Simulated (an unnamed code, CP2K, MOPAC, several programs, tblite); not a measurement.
Energy against volume for NaGeCl3, cubic perovskite, at fixed shape and fractional coordinates, computed by several methods (PBE and r2SCAN, where shown, with plane waves in the unnamed code); the cell shown is that of r2SCAN. Space group Pm-3m (No. 221), cubic; conventional cell a = 5.191 Å, 27.97 Å³ an atom. Around Na lie 12 Cl at 3.67 Å; around Ge lie 6 Cl at 2.60 Å; around Cl lie 2 Ge at 2.60 Å and 4 Na at 3.67 Å. The cell comes from a prototype generator: it can be a known phase or a hypothetical one. Spin polarisation is off. Energies count from each curve's lowest point; fits are third-order Birch-Murnaghan.

```yaml
crystal:
  lattice:
    - [5.19087, 0.00000, 0.00000]
    - [0.00000, 5.19087, 0.00000]
    - [0.00000, 0.00000, 5.19087]
  atoms:
    - { symbol: Na, position: [0.00000, 0.00000, 0.00000] }
    - { symbol: Ge, position: [0.50000, 0.50000, 0.50000] }
    - { symbol: Cl, position: [0.50000, 0.50000, 0.00000] }
    - { symbol: Cl, position: [0.50000, 0.00000, 0.50000] }
    - { symbol: Cl, position: [0.00000, 0.50000, 0.50000] }
```

PM7 (MOPAC), on the shape of the cell shown, as a cluster of 40 atoms at the zone centre:
```
V (Å³/atom)  E (meV/atom)
     24.617          0.00
     26.295         64.58
     27.974        146.71
     29.652        234.68
     31.331        314.63
```
The lowest point is an end point, so the minimum isn't bracketed.

PBE/SZV (CP2K), on the shape of the cell shown:

| V (Å³/atom) | E (meV/atom) |
| --- | --- |
| 24.617 | 164.73 |
| 26.295 | 74.29 |
| 27.974 | 23.95 |
| 29.652 | 1.19 |
| 31.331 | 0.00 |

This method gives a far smaller gap than DFT in a full basis, or none.
The lowest point is an end point, so the minimum isn't bracketed.

GFN2-xTB (tblite), on the shape of the cell shown, as a cluster of 40 atoms at the zone centre:

| V (Å³/atom) | E (meV/atom) |
| --- | --- |
| 24.617 | 299.74 |
| 26.295 | 203.61 |
| 27.974 | 98.14 |
| 29.652 | 17.17 |
| 31.331 | 0.00 |

The lowest point is an end point, so the minimum isn't bracketed.

Question: GFN1-xTB (tblite), on the shape of the cell shown, as a cluster of 40 atoms at the zone centre, gives
```
V (Å³/atom)  E (meV/atom)
     24.617         70.57
     26.295         18.66
     27.974          0.00
     29.652          4.95
     31.331         22.91
```
This method gives a far smaller gap than DFT in a full basis, or none.
What equilibrium volume and bulk modulus follow?

Answer: V₀ = 28.40 Å³ an atom and B₀ = 32 GPa.

light PBE (260 eV, its own mesh), on the shape of the cell shown:
```tsv
V (Å³/atom)	E (meV/atom)
25.736	95.28
26.855	51.16
27.974	5.98
29.093	9.72
30.212	0.00
31.331	15.65
```
The points scatter about a smooth fit, as a low cutoff and a light mesh can make them, so no fit is quoted.

Spin-orbit coupling is left out.

Wall times, where recorded: PBE single point in the unnamed code (6 runs, 5 atoms), 0.76 to 1.2 s each on 2 threads. They ran on Arm Neoverse V1. Each time covers all that its run computed. The hosts were shared with other jobs. The unnamed code was a development build.
